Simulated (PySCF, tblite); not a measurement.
# C₂H₁₀BBrSi₂: geometry, infrared bands and NMR shifts

Wanted: the infrared bands and NMR shifts of C₂H₁₀BBrSi₂ (`CB[SiH2]C[SiH2]Br`), by calculation.

Programs: tblite 0.8.0 and PySCF 2.14.0, with density-fitted response routines of our own. Each step states its level of theory. These are calculated values for one molecule in the gas phase, unless marked as measured. Atoms are numbered from 0 throughout.

### Step 1. Starting geometry

16 atoms, charge 0, multiplicity 1; geometry from: force field or distance geometry start.

Bonds of the start (Å): C0–B1 1.61, B1–Si2 1.94, Si2–C3 1.86, C3–Si4 1.86, Si4–Br5 2.26, C0–H6 1.11, C0–H7 1.12, C0–H8 1.11, B1–H9 1.17, Si2–H10 1.48, Si2–H11 1.47, C3–H12 1.12, C3–H13 1.12, Si4–H14 1.48, Si4–H15 1.48.

### Step 2. Optimising the geometry with GFN2-xTB

The job: settings as JSON, then the geometry in Å.

```
{"job": {"kind": "relax", "xc": "GFN2-xTB", "basis": "xTB"}, "charge": 0, "multiplicity": 1}
C      2.819900     0.019300     0.535200
B      1.368500     0.631700     0.209700
Si     0.062600    -0.656400    -0.423100
C     -1.412400    -0.772600     0.710500
Si    -2.569100     0.616000     0.250100
Br    -1.737900     2.617400     0.907100
H      3.629700     0.701200     0.205600
H      2.904700    -0.247900     1.617600
H      2.903000    -0.941600    -0.017700
H      1.359900     1.683100    -0.310300
H     -0.420600    -0.183900    -1.736700
H      0.637400    -2.001100    -0.513100
H     -1.135900    -0.748300     1.792400
H     -1.911200    -1.744700     0.449500
H     -2.588100     0.644100    -1.234500
H     -3.917900     0.392700     0.813900
```

Run with:

```sh
> OMP_NUM_THREADS=1 python probes_run.py task.json out
```

One launch serves the whole session: the jobs run in the order shown.

**Question.** This job is followed by: GFN2-xTB harmonic vibrations, gas phase; GIAO PBE0/pcSseg-1 NMR shielding, non-relativistic, gas phase. Predict these results of the whole session: strongest single infrared mode (GFN2-xTB); zero-point energy (GFN2-xTB); 13C shifts against TMS (PBE0/pcSseg-1); 1H shifts against TMS (PBE0/pcSseg-1, means over atoms taken as alike); 11B shifts against BF3·OEt2 (PBE0/pcSseg-1); 29Si shifts against TMS (PBE0/pcSseg-1); 79Br shifts against HBr (PBE0/pcSseg-1).

As calculated:

| quantity | value |
| --- | --- |
| strongest single infrared mode (GFN2-xTB) | 825 cm⁻¹, 419 km/mol |
| zero-point energy (GFN2-xTB) | 68.6 kcal/mol |
| 13C shifts against TMS (PBE0/pcSseg-1) | 22.6, -0.6 ppm |
| 1H shifts against TMS (PBE0/pcSseg-1, means over atoms taken as alike) | 10.08, 5.32, 4.16, 1.88, 0.39 ppm |
| 11B shifts against BF3·OEt2 (PBE0/pcSseg-1) | 109.0 ppm |
| 29Si shifts against TMS (PBE0/pcSseg-1) | -9.3, -81.4 ppm |
| 79Br shifts against HBr (PBE0/pcSseg-1) | -94 ppm |

In words: Over 210 steps the energy fell by 0.708 eV; of the close pairs, Si2–C3 changed most, 1.864 to 1.933 Å. No mode is imaginary among the 42: a minimum at this level. The strongest single mode, at 825 cm⁻¹, has its largest shares on C3, H10, H11 and Si4 (the list is cut at 4 atoms). GFN2-xTB is a fitted tight-binding method: band positions and strengths are rough. Its intensities can rank the bands wrongly. At PBE0/pcSseg-1: The largest span, 297 ppm, is at Br5, where the paramagnetic term is -411 ppm. Spin-orbit coupling is left out, which matters for shieldings and couplings at and beside the heavy atoms.

Wall times with 16 atoms in the input: PBE0/pcSseg-1 NMR shielding in PySCF, 55 s, on one thread of Arm Neoverse N1. The hosts were shared, so the times are rough.
